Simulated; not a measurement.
**TiMo: a trial structure relaxed**

The task: take a trial cell of TiMo to zero force and stress.

Computed with an electronic-structure code (DFT PBE, scalar-relativistic, plane waves, PAW, unless a step's input says otherwise).

**1. The system as given**

The structure is tetragonal, space group P4/mmm (No. 123). Conventional cell: a = 2.833 Å, b = 2.833 Å, c = 3.980 Å, α = 90.00°, β = 90.00°, γ = 90.00°. Ti (site symmetry 4/mmm) is surrounded by 8 Mo at 2.82 Å and 4 Ti at 2.83 Å. Mo (site symmetry 4/mmm) is surrounded by 8 Ti at 2.82 Å and 4 Mo at 2.83 Å.

Coordinates:

```xyz
2
Lattice="2.8330 0.0000 0.0000 0.0000 2.8330 0.0000 0.0000 0.0000 3.9801" Properties=species:S:1:pos:R:3 pbc="T T T"
Ti    1.4165    1.4165    1.9900
Mo    0.0000    0.0000    0.0000
```

A structure generator made this guess: species swapped into a database cell of TiAg (P4/mmm, No. 123), with Mo on the Ag sites. The dimensions are guesses.

**2. The guess as it stands, on a coarse mesh**

File input.yaml:

```yaml
crystal:
  lattice:
    - [2.83301478, 0.0, 0.0]
    - [0.0, 2.83301478, 0.0]
    - [0.0, 0.0, 3.98008334]
  atoms:
    - { symbol: Ti, position: [0.5, 0.5, 0.5] }
    - { symbol: Mo, position: [0.0, 0.0, 0.0] }
basis:
  ecutwfc: 420
kpoints:
  mp_grid: { grid: [6, 6, 4] }
hamiltonian:
  xc: pbe
scf:
  occupations: { method: gaussian, width: 0.1 }
  lower_state_search: "off"
output:
  forces: true
  stress: true
  eigenvalues: true
```

Launch:

```
$ dft run input.yaml --threads 1 --pin off --max-ram 2560MiB --backend cpu --events-out ev --progress --plain --runs-dir out
```

Standard output (excerpt; [...] marks lines left out):

```text
[...]
SCF converged after 6 iterations
Free energy (F): -7455.237744 eV
[...]
E sigma→0 (E₀):  -7455.229364 eV
Entropy (-TS):   -0.016760 eV (-8.380 meV/atom)
Fermi energy:    17.445654 eV
[...]
--- Forces (eV/Å), atoms counted from 1 ---
  atom   1  Ti     0.00000000     0.00000000     0.00000000
  atom   2  Mo    -0.00000000     0.00000000     0.00000000
[...]
--- Stress (GPa, compression-positive) ---
        5.417306       0.000000       0.000000
        0.000000       5.417306       0.000000
        0.000000       0.000000       5.818803
  P = ⅓ Tr σ = 5.5511 GPa (55.511 kbar)
--- Band table (eV; the first three rows and the last of 30) ---
  k-point 0: bands = ["-43.1256", "-39.1782", "-17.3262", "-16.8844", "-16.8844", "-15.3146", "-15.1933", "-15.1933", "10.9042", "13.3632", "13.9641", "17.4529", "17.4529", "17.7613", "19.6709", "19.8482", "21.0984"]
[...]
```

Run time: 1.1 s. Hardware: 1 thread of Intel Xeon at 2.70GHz, shared host; peak memory 0.32 GiB.

Read-out: pressure 5.6 GPa, largest force 0.00 eV/Å, gap on this mesh none (metal). A cheap, loose relaxation comes first.

**3. Coarse relaxation**

input.yaml, as its differences from that of step 2:

```diff
@@ -21 +21,6 @@
   eigenvalues: true
+relax:
+  adjacent_minimum: "off"
+  f_tol: 0.04
+  max_steps: 70
+  cell: { stress_tol: 0.4 }
```

Launch:

```
$ dft run input.yaml --threads 1 --pin off --max-ram 2560MiB --backend cpu --events-out ev --progress --plain --runs-dir out
```

Standard output:

```text
Warning: RAYON_NUM_THREADS=1 ignored (pool sized by the plan → 1); use --threads N
Engine: dft, x86_64-unknown-linux-gnu
Pseudopotentials: kind: paw
Pseudopotential: Ti, paw, valence charge 12, recommended cutoff 420 eV (normal), Ti.paw
Pseudopotential: Mo, paw, valence charge 14, recommended cutoff 420 eV (normal), Mo.paw
Functional definition: PBE
  parameter kappa = 0.804
  parameter beta = 0.06672455060314922
  exchange = pbe_x(kappa = kappa, mu = beta*pi^2/3)
  correlation = pbe_c(beta = beta)
Crystal: 2 atoms, lattice volume = 31.944 Å³
Basis set: ecut = 420 eV, 633 PW (Γ), exchange–correlation on 40×40×54 points (8 copies of the dense FFT grid, shifted against one another)
Bands: 17, of which v1, the nominal top of the filled ones, is band 13 counted from 1 (12 counted from 0)
Symmetry: 16 space group operations
Space group: P4/mmm (ITA 123), of the structure as read, at distance tolerance 3.2e-5 Å
k-points: 30 of 144
Non-local potential: Ti, projectors of the file, l = 0: 3, l = 1: 2, l = 2: 3, l = 3: 1
Non-local potential: Mo, projectors of the file, l = 0: 3, l = 1: 2, l = 2: 2, l = 3: 1
PAW form: soft (Blöchl's): semilocal exchange-correlation on the pseudo side does not see the compensation charge
PAW one-centre angular grid: Ti, 590 points (default); XC on 64 Gauss nodes
PAW one-centre angular grid: Mo, 590 points (default); XC on 64 Gauss nodes
Initial density: superposition of atomic densities (neutral atoms: chi_scale 0, normalization atom), corrected by the library's trained network
Initial wavefunctions: pseudopotential atomic-orbital guess
Functional: x = pbe(κ = 0.804, μ = 0.2195149727645171), c = pbe(β = 0.06672455060314922)
SCF iter   1: F=—  HF=-7455.237894 eV  |F-HF|=—  |Δ(HF+E_count)|=         —  Δρ=5.33e-3  dr2=1.13e-2  ethr=1.77e-3  ⟨swp⟩=4.9  Hψ=2153  notcnv=0
preconditioner: auto → none  [metal: Δε(μ)=0.011 eV  Ē_g=3.681 eV  σ=0.100 eV  W_gap=0.06  n_scr=6 (ndim 8)  ℏωp=20.8 eV  f_vac=0.000  D(μ)=3.28/eV (n_scr^D=36)  sad-step TF]
SCF iter   2: F=—  HF=-7455.238264 eV  |F-HF|=—  |Δ(HF+E_count)|=   3.70e-4  Δρ=3.81e-3  dr2=7.47e-3  ethr=4.35e-5  ⟨swp⟩=1.2  Hψ=760  notcnv=0
SCF iter   3: F=—  HF=-7455.237829 eV  |F-HF|=—  |Δ(HF+E_count)|=   4.35e-4  Δρ=7.95e-4  dr2=2.48e-4  ethr=2.87e-5  ⟨swp⟩=1.8  Hψ=564  notcnv=0
SCF iter   4: F=—  HF=-7455.237793 eV  |F-HF|=—  |Δ(HF+E_count)|=   3.58e-5  Δρ=2.32e-4  dr2=2.31e-5  ethr=9.53e-7  ⟨swp⟩=2.6  Hψ=840  notcnv=0
SCF iter   5: F=—  HF=-7455.237744 eV  |F-HF|=—  |Δ(HF+E_count)|=   4.88e-5  Δρ=5.89e-5  dr2=1.46e-6  ethr=8.89e-8  ⟨swp⟩=2.4  Hψ=687  notcnv=0
SCF iter   6: F=-7455.237744 eV  HF=-7455.237744 eV  |F-HF|=4.91e-8  |Δ(HF+E_count)|=   1.71e-7  Δρ=1.28e-5  dr2=7.01e-8  ethr=3.85e-10  ⟨swp⟩=3.3  Hψ=1926  notcnv=0
SCF 1 converged in 6 iterations: F = -7455.237744 eV  dr2 = 7.01e-8
relax step   1: F+E_penalty+E_count = -7455.23774414 eV  Δ(F+E_penalty+E_count) = +0.000e0 eV  max|allowed force component| = 2.445e-29 eV/Å  Δτ_max = 0.0000 Å  P = +5.551 GPa  Ω = 31.944 Å³  (6 SCF iters, dr2 threshold 1.00e-7 eV, accepted)
Crystal: 2 atoms, lattice volume = 34.364 Å³
Basis set: ecut = 420 eV, 673 PW (Γ), exchange–correlation on 40×40×54 points (8 copies of the dense FFT grid, shifted against one another)
Initial density: handed on by an earlier stage of this run
Initial wavefunctions: those handed on with the density
iter 1 solved again at ethr=9.85e-4 eV; its pass at ethr=3.10e-3 eV (dr2=2.56e-1 eV) is discarded
SCF iter   1: F=—  HF=-7455.245584 eV  |F-HF|=—  |Δ(HF+E_count)|=         —  Δρ=1.76e-2  dr2=2.56e-1  ethr=9.85e-4  ⟨swp⟩=1.1  Hψ=3420  notcnv=0
preconditioner: auto → none  [metal: Δε(μ)=0.023 eV  Ē_g=3.440 eV  σ=0.100 eV  W_gap=0.13  n_scr=6 (ndim 8)  ℏωp=20.0 eV  f_vac=0.000  D(μ)=3.21/eV (n_scr^D=36)]
SCF iter   2: F=—  HF=-7455.226964 eV  |F-HF|=—  |Δ(HF+E_count)|=   1.86e-2  Δρ=6.07e-3  dr2=2.45e-2  ethr=9.85e-4  ⟨swp⟩=1.5  Hψ=536  notcnv=0
SCF iter   3: F=—  HF=-7455.225027 eV  |F-HF|=—  |Δ(HF+E_count)|=   1.94e-3  Δρ=1.02e-3  dr2=5.68e-4  ethr=9.41e-5  ⟨swp⟩=1.7  Hψ=548  notcnv=0
SCF iter   4: F=—  HF=-7455.224969 eV  |F-HF|=—  |Δ(HF+E_count)|=   5.75e-5  Δρ=3.38e-4  dr2=1.71e-5  ethr=2.18e-6  ⟨swp⟩=2.1  Hψ=630  notcnv=0
SCF iter   5: F=—  HF=-7455.224947 eV  |F-HF|=—  |Δ(HF+E_count)|=   2.18e-5  Δρ=3.36e-5  dr2=4.45e-7  ethr=6.59e-8  ⟨swp⟩=2.3  Hψ=651  notcnv=0
SCF iter   6: F=-7455.224947 eV  HF=-7455.224947 eV  |F-HF|=7.83e-9  |Δ(HF+E_count)|=   7.35e-8  Δρ=9.37e-6  dr2=1.64e-8  ethr=7.69e-10  ⟨swp⟩=5.5  Hψ=2241  notcnv=0
SCF 2 converged in 6 iterations: F = -7455.224947 eV  dr2 = 1.64e-8
relax step   2: F+E_penalty+E_count = -7455.22494724 eV  Δ(F+E_penalty+E_count) = +1.280e-2 eV  max|allowed force component| = 1.037e-28 eV/Å  Δτ_max = 0.0000 Å  P = -6.592 GPa  Ω = 34.364 Å³  energy of the carried Pulay correction = -4.485e-4 eV  (6 SCF iters, dr2 threshold 2.00e-7 eV, rejected (line search))
Crystal: 2 atoms, lattice volume = 32.894 Å³
Basis set: ecut = 420 eV, 657 PW (Γ), exchange–correlation on 40×40×54 points (8 copies of the dense FFT grid, shifted against one another)
iter 1 solved again at ethr=3.14e-4 eV; its pass at ethr=3.10e-3 eV (dr2=8.15e-2 eV) is discarded
SCF iter   1: F=—  HF=-7455.262100 eV  |F-HF|=—  |Δ(HF+E_count)|=         —  Δρ=1.03e-2  dr2=8.23e-2  ethr=3.14e-4  ⟨swp⟩=1.0  Hψ=3064  notcnv=0
preconditioner: auto → none  [metal: Δε(μ)=0.034 eV  Ē_g=3.538 eV  σ=0.100 eV  W_gap=0.19  n_scr=6 (ndim 8)  ℏωp=20.5 eV  f_vac=0.000  D(μ)=3.55/eV (n_scr^D=48)]
SCF iter   2: F=—  HF=-7455.256271 eV  |F-HF|=—  |Δ(HF+E_count)|=   5.83e-3  Δρ=3.94e-3  dr2=9.82e-3  ethr=3.14e-4  ⟨swp⟩=1.0  Hψ=510  notcnv=0
SCF iter   3: F=—  HF=-7455.255541 eV  |F-HF|=—  |Δ(HF+E_count)|=   7.30e-4  Δρ=6.29e-4  dr2=2.31e-4  ethr=3.78e-5  ⟨swp⟩=1.7  Hψ=546  notcnv=0
SCF iter   4: F=—  HF=-7455.255525 eV  |F-HF|=—  |Δ(HF+E_count)|=   1.66e-5  Δρ=1.73e-4  dr2=5.20e-6  ethr=8.87e-7  ⟨swp⟩=1.6  Hψ=544  notcnv=0
SCF iter   5: F=—  HF=-7455.255487 eV  |F-HF|=—  |Δ(HF+E_count)|=   3.78e-5  Δρ=3.07e-5  dr2=2.45e-7  ethr=2.00e-8  ⟨swp⟩=2.0  Hψ=645  notcnv=0
SCF iter   6: F=—  HF=-7455.255482 eV  |F-HF|=—  |Δ(HF+E_count)|=   4.74e-6  Δρ=6.23e-6  dr2=7.47e-9  ethr=9.42e-10  ⟨swp⟩=2.2  Hψ=721  notcnv=0
SCF iter   7: F=-7455.255482 eV  HF=-7455.255482 eV  |F-HF|=1.46e-10  |Δ(HF+E_count)|=   1.12e-9  Δρ=9.08e-7  dr2=2.21e-10  ethr=4.92e-12  ⟨swp⟩=4.2  Hψ=1856  notcnv=0
SCF 3 converged in 7 iterations: F = -7455.255482 eV  dr2 = 2.21e-10
relax step   3: F+E_penalty+E_count = -7455.25548227 eV  Δ(F+E_penalty+E_count) = -1.774e-2 eV  max|allowed force component| = 2.103e-28 eV/Å  Δτ_max = 0.0000 Å  P = +0.337 GPa  Ω = 32.894 Å³  energy of the carried Pulay correction = -1.800e-4 eV  (7 SCF iters, accepted)
[... from here on, the SCF cycles and remarks between the steps are left out ...]
relax step   4: F+E_penalty+E_count = -7455.26044785 eV  Δ(F+E_penalty+E_count) = -4.966e-3 eV  max|allowed force component| = 3.826e-29 eV/Å  Δτ_max = 0.0000 Å  P = -0.498 GPa  Ω = 33.068 Å³  energy of the carried Pulay correction = -2.128e-4 eV  (6 SCF iters, dr2 threshold 2.00e-7 eV, accepted)
relax step   5: F+E_penalty+E_count = -7455.28334545 eV  Δ(F+E_penalty+E_count) = -2.290e-2 eV  max|allowed force component| = 6.409e-30 eV/Å  Δτ_max = 0.0000 Å  P = -1.378 GPa  Ω = 33.226 Å³  energy of the carried Pulay correction = -2.425e-4 eV  (6 SCF iters, dr2 threshold 2.00e-7 eV, accepted)
relax step   6: F+E_penalty+E_count = -7455.36982111 eV  Δ(F+E_penalty+E_count) = -8.648e-2 eV  max|allowed force component| = 0.000e0 eV/Å  Δτ_max = 0.0000 Å  P = -1.774 GPa  Ω = 33.130 Å³  energy of the carried Pulay correction = -2.258e-4 eV  (6 SCF iters, dr2 threshold 2.00e-7 eV, accepted)
relax step   7: F+E_penalty+E_count = -7455.52230199 eV  Δ(F+E_penalty+E_count) = -1.525e-1 eV  max|allowed force component| = 7.889e-30 eV/Å  Δτ_max = 0.0000 Å  P = +0.071 GPa  Ω = 32.531 Å³  energy of the carried Pulay correction = -1.154e-4 eV  (6 SCF iters, dr2 threshold 2.00e-7 eV, accepted)
relax step   8: F+E_penalty+E_count = -7455.55905946 eV  Δ(F+E_penalty+E_count) = -3.676e-2 eV  max|allowed force component| = 2.402e-28 eV/Å  Δτ_max = 0.0000 Å  P = +1.136 GPa  Ω = 32.184 Å³  energy of the carried Pulay correction = -5.107e-5 eV  (6 SCF iters, dr2 threshold 2.00e-7 eV, accepted)
relax step   9: F+E_penalty+E_count = -7455.56162932 eV  Δ(F+E_penalty+E_count) = -2.570e-3 eV  max|allowed force component| = 7.987e-30 eV/Å  Δτ_max = 0.0000 Å  P = +0.174 GPa  Ω = 32.380 Å³  energy of the carried Pulay correction = -8.811e-5 eV  (6 SCF iters, dr2 threshold 2.00e-7 eV, accepted)
relax step  10: F+E_penalty+E_count = -7455.56977411 eV  Δ(F+E_penalty+E_count) = -8.145e-3 eV  max|allowed force component| = 8.012e-30 eV/Å  Δτ_max = 0.0000 Å  P = +0.679 GPa  Ω = 32.380 Å³  stress off target by 1.42e0 GPa  SCF on the basis re-selected at this cell (its energy is not comparable with the rows above)  (6 SCF iters)
relax step  11: F+E_penalty+E_count = -7455.57046138 eV  Δ(F+E_penalty+E_count) = -6.873e-4 eV  max|allowed force component| = 4.807e-30 eV/Å  Δτ_max = 0.0000 Å  P = +0.029 GPa  Ω = 32.502 Å³  energy of the carried Pulay correction = -2.300e-5 eV  (6 SCF iters, dr2 threshold 2.00e-7 eV, accepted)
iter 1 solved again at ethr=4.79e-8 eV; its pass at ethr=3.10e-3 eV (dr2=1.25e-5 eV) is discarded
SCF iter   1: F=—  HF=-7455.570400 eV  |F-HF|=—  |Δ(HF+E_count)|=         —  Δρ=1.83e-5  dr2=6.23e-9  ethr=4.79e-8  ⟨swp⟩=3.0  Hψ=3499  notcnv=0
preconditioner: auto → none  [metal: Δε(μ)=0.040 eV  Ē_g=3.861 eV  σ=0.100 eV  W_gap=0.21  n_scr=6 (ndim 8)  ℏωp=20.6 eV  f_vac=0.000  D(μ)=2.81/eV (n_scr^D=36)]
SCF iter   2: F=—  HF=-7455.570480 eV  |F-HF|=—  |Δ(HF+E_count)|=   8.05e-5  Δρ=9.10e-6  dr2=1.58e-9  ethr=2.40e-11  ⟨swp⟩=2.1  Hψ=907  notcnv=0
iter 3 did not close the SCF: its close was put off for the readings that it lacked (scf_convergence_deferred on its scf_iter line)
SCF iter   3: F=-7455.570480 eV  HF=-7455.570480 eV  |F-HF|=6.35e-9  |Δ(HF+E_count)|=   3.81e-8  Δρ=3.42e-6  dr2=1.65e-10  ethr=6.09e-12  ⟨swp⟩=1.3  Hψ=520  notcnv=0
iter 4 did not close the SCF: its close was put off for the readings that it lacked (scf_convergence_deferred on its scf_iter line)
SCF iter   4: F=-7455.570480 eV  HF=-7455.570480 eV  |F-HF|=8.19e-12  |Δ(HF+E_count)|=   6.35e-9  Δρ=2.27e-7  dr2=1.18e-11  ethr=1.00e-12  ⟨swp⟩=2.6  Hψ=793  notcnv=0
iter 5 did not close the SCF: its close was put off for the readings that it lacked (scf_convergence_deferred on its scf_iter line)
SCF iter   5: F=-7455.570480 eV  HF=-7455.570480 eV  |F-HF|=3.64e-12  |Δ(HF+E_count)|=  1.64e-11  Δρ=3.84e-8  dr2=8.50e-13  ethr=1.00e-12  ⟨swp⟩=1.0  Hψ=510  notcnv=0
iter 6 did not close the SCF: its close was put off for the readings that it lacked (scf_convergence_deferred on its scf_iter line)
SCF iter   6: F=-7455.570480 eV  HF=-7455.570480 eV  |F-HF|=0.00e0  |Δ(HF+E_count)|=    0.00e0  Δρ=1.10e-8  dr2=1.79e-14  ethr=1.00e-12  ⟨swp⟩=1.0  Hψ=510  notcnv=0
SCF iter   7: F=-7455.570480 eV  HF=-7455.570480 eV  |F-HF|=9.09e-13  |Δ(HF+E_count)|=  9.09e-13  Δρ=2.54e-9  dr2=9.15e-16  ethr=1.00e-12  ⟨swp⟩=1.0  Hψ=1140  notcnv=0
SCF 12 converged in 7 iterations: F = -7455.570480 eV  dr2 = 9.15e-16
relax step  12: F+E_penalty+E_count = -7455.57048028 eV  Δ(F+E_penalty+E_count) = -1.890e-5 eV  max|allowed force component| = 8.012e-30 eV/Å  Δτ_max = 0.0000 Å  P = +0.027 GPa  Ω = 32.502 Å³  stress off target by 1.60e-1 GPa  SCF on the basis re-selected at this cell (its energy is not comparable with the rows above)  (7 SCF iters)
basis re-selected at this cell: Δ(F+E_penalty+E_count) = -1.890e-5 eV, ΔP = -0.002 GPa vs the last step (what re-selecting the basis moved, of the pressure what is left beyond the Pulay correction that the steps carried, after the strain that the cell walked since its last selection, with what the two solves' SCF thresholds leave and, on support functions, any second-order correction that the steps lacked; it is no measure of the basis error at this ecutwfc). This SCF's stress stands 1.60e-1 GPa from its target on what of the cell is left free (relax.cell.stress_tol is 4.00e-1 GPa) and its largest allowed force component is 8.01e-30 eV/Å (relax.f_tol is 4.00e-2 eV/Å): within both
SCF converged after 7 iterations
Free energy (F): -7455.570480 eV
Harris-Foulkes:  -7455.570480 eV  (|F-HF|=9.09e-13)
Internal energy: -7455.556413 eV  (E = F + TS)
E sigma→0 (E₀):  -7455.563447 eV
Entropy (-TS):   -0.014067 eV (-7.033 meV/atom)
Fermi energy:    17.072880 eV
--- Per-component energies (eV) ---
  E_band       = -216.286545
  E_kinetic    = 714.540174
  E_local      = -1616.460167  (includes V_loc(G=0)·N_el)
  E_nonlocal   = 151.684071
  E_hartree    = 600.344881
  E_xc         = -281.132811
  E_vxc        = -351.200324  (∫ρ·V_xc dr)
  E_paw        = -4249.313524  (= ΣΔE_a)
  E_vpaw       = -315.540211  (= ΣTr[D̂ρ^β])
  E_aug_tail   = 0.000151  (compensation charges beyond the density's cutoff)
  E_ewald      = -2775.219188
  E_smearing   = -0.014067  (= −TS)
  E_closure    = 0.000000  (closes the sum)
  Σ components = -7455.570480   (vs F -7455.570480, Δ=0.00e0)
--- Forces (eV/Å), atoms counted from 1 ---
  atom   1  Ti     0.00000000     0.00000000     0.00000000
  atom   2  Mo    -0.00000000    -0.00000000     0.00000000
  max |Σ_I F_I| component: 1.55e-29 eV/Å
--- Stress (GPa, compression-positive) ---
       -0.040116       0.000000       0.000000
        0.000000      -0.040116       0.000000
        0.000000       0.000000       0.159836
  P = ⅓ Tr σ = 0.0265 GPa (0.265 kbar)
--- Band table (eV; the first three rows and the last of 30) ---
  k-point 0: bands = ["-43.6658", "-39.5115", "-17.7622", "-17.0830", "-17.0830", "-15.6771", "-15.3315", "-15.3315", "10.6221", "13.0794", "13.5174", "16.2994", "17.6590", "18.0923", "18.2048", "18.2048", "20.7006"]
  k-point 1: bands = ["-43.6654", "-39.5124", "-17.7300", "-17.0815", "-17.0815", "-15.7187", "-15.3335", "-15.3335", "11.1624", "13.1436", "13.5986", "16.1497", "16.6740", "17.5129", "18.5187", "18.5187", "20.6124"]
  k-point 2: bands = ["-43.6650", "-39.5132", "-17.6964", "-17.0800", "-17.0800", "-15.7617", "-15.3355", "-15.3355", "12.1288", "12.8816", "13.6888", "15.5992", "15.9927", "17.1057", "19.1389", "19.1389", "19.7834"]
  k-point 29: bands = ["-43.3411", "-39.2741", "-18.1702", "-18.1702", "-17.3933", "-16.0487", "-16.0487", "-15.5568", "12.6994", "14.7967", "15.2321", "15.2321", "16.8888", "16.8888", "18.3070", "19.0188", "22.0437"]
--- Relaxed structure (10 steps of the walk, 9 accepted, 2 SCFs on fresh bases) ---
  F+E_penalty+E_count = -7455.57048028 eV   max|allowed force component| = 8.012e-30 eV/Å   (the final SCF, on the basis selected at the relaxed cell)
  cell:  # Å, volume = 32.5025 Å³
    - [2.640769363729438, -2.2354728311807834e-33, 0.0]
    - [-2.2354728311807834e-33, 2.640769363729438, 0.0]
    - [0.0, 0.0, 4.660747065378458]
  atoms:
    - { symbol: Ti, position: [0.5, 0.5, 0.5] }
    - { symbol: Mo, position: [4.162547760322376e-35, -1.012421903427691e-36, 0.0] }
```

It took 14 s on 1 thread of Intel Xeon at 2.70GHz, shared host; peak memory 0.34 GiB.

Step by step:

| step | energy from step 1 (eV/cell) | largest force component (eV/Å) | pressure (GPa) | volume (Å³) |
| --- | --- | --- | --- | --- |
| 1 | 0.0000 | 0.0000 | 5.55 | 31.94 |
| 2 | 0.0128 | 0.0000 | -6.59 | 34.36 |
| 3 | -0.0177 | 0.0000 | 0.34 | 32.89 |
| 4 | -0.0227 | 0.0000 | -0.50 | 33.07 |
| 5 | -0.0456 | 0.0000 | -1.38 | 33.23 |
| 6 | -0.1321 | 0.0000 | -1.77 | 33.13 |
| 7 | -0.2846 | 0.0000 | 0.07 | 32.53 |
| 8 | -0.3213 | 0.0000 | 1.14 | 32.18 |
| 9 | -0.3239 | 0.0000 | 0.17 | 32.38 |
| 10 | -0.3320 | 0.0000 | 0.68 | 32.38 |
| 11 | -0.3327 | 0.0000 | 0.03 | 32.50 |
| 12 | -0.3327 | 0.0000 | 0.03 | 32.50 |

Step 1 is the start. Steps 10, 12 each repeat the geometry before them on a plane-wave basis chosen anew, so the energy can jump there without any move. Step 2 was tried and not accepted.

|  | before | after | change |
| --- | --- | --- | --- |
| a (Å) | 2.833 | 2.641 | -6.8 % |
| b (Å) | 2.833 | 2.641 | -6.8 % |
| c (Å) | 3.980 | 4.661 | +17.1 % |
| volume (Å³/atom) | 15.97 | 16.25 | +1.7 % |
| shortest distance (Å) | 2.824 | 2.641 | -6.5 % |
| space group (0.01 Å) | P4/mmm | P4/mmm | same |

Forces and stress were held to the start's 16 operations: a distortion of lower symmetry was not tested.

**4. Spin check on a coarse mesh**

File input.yaml:

```yaml
crystal:
  lattice:
    - [2.6407693637, 0.0, 0.0]
    - [0.0, 2.6407693637, 0.0]
    - [0.0, 0.0, 4.6607470654]
  atoms:
    - { symbol: Ti, position: [0.5, 0.5, 0.5], spin: 1.0 }
    - { symbol: Mo, position: [0.0, 0.0, 0.0], spin: 1.0 }
basis:
  ecutwfc: 420
kpoints:
  mp_grid: { grid: [6, 6, 4] }
hamiltonian:
  xc: pbe
scf:
  occupations: { method: gaussian, width: 0.1 }
  lower_state_search: "off"
output:
  forces: true
  stress: true
  eigenvalues: true
  populations: true
magnetization:
  spin_polarized: true
```

Launch:

```
$ dft run input.yaml --threads 1 --pin off --max-ram 2560MiB --backend cpu --events-out ev --progress --plain --runs-dir out
```

Standard output (excerpt; [...] marks lines left out):

```text
[...]
SCF converged after 19 iterations
Magnetization: 0.0000 μB (13.0000 up, 13.0000 down)
Absolute magnetization: 0.0000 μB (∫|ρ↑−ρ↓|, with the PAW one-centre terms)
Spin contamination: 0.0000 ħ² per cell (⟨S²⟩ above its minimum at these occupations)
Per-site moments (μB) at R_I (Å): [(2.602879241373949e-6, 1.08931736252625), (-3.8691248431204845e-7, 1.08931736252625)]
Free energy (F): -7455.570480 eV
[...]
E sigma→0 (E₀):  -7455.563447 eV
Entropy (-TS):   -0.014067 eV (-7.033 meV/atom)
Fermi energy:    17.072881 eV
[...]
--- Forces (eV/Å), atoms counted from 1 ---
  atom   1  Ti     0.00000000     0.00000000     0.00000000
  atom   2  Mo    -0.00000000    -0.00000000     0.00000000
[...]
--- Stress (GPa, compression-positive) ---
       -0.040104       0.000000       0.000000
        0.000000      -0.040104       0.000000
        0.000000       0.000000       0.159840
  P = ⅓ Tr σ = 0.0265 GPa (0.265 kbar)
--- Band table (eV; the first three rows and the last of 60) ---
  k-point 0 ↑: bands = ["-43.6658", "-39.5115", "-17.7622", "-17.0830", "-17.0830", "-15.6770", "-15.3315", "-15.3315", "10.6221", "13.0794", "13.5174", "16.2994", "17.6590", "18.0923", "18.2048", "18.2048", "20.7006", "21.1553"]
[...]
--- Löwdin populations: 2 sites ---
  site symbol       q [e]    m [muB]
     0     Ti     11.6527     0.0000
     1     Mo     14.1608    -0.0000
  spilling = 0.007170 (of n_electrons = 26.000000)
```

Run time: 3.9 s. Hardware: 1 thread of Intel Xeon at 2.70GHz, shared host; peak memory 0.33 GiB.

By site:

```
atom  Löwdin electrons
 Ti1             11.65
 Mo2             14.16
```

The Löwdin counts miss 0.19 of the 26 electrons, which the atomic orbitals do not span, so they are no charges.

The same cell is solved with trial moments on Mo and Ti. The largest site moment that stays is 0.00 μB and the cell's total 0.00 μB. The workflow keeps spin only above 0.25 μB on a site, so the next run goes without spin.

(Part 1 of 2 ends here.)
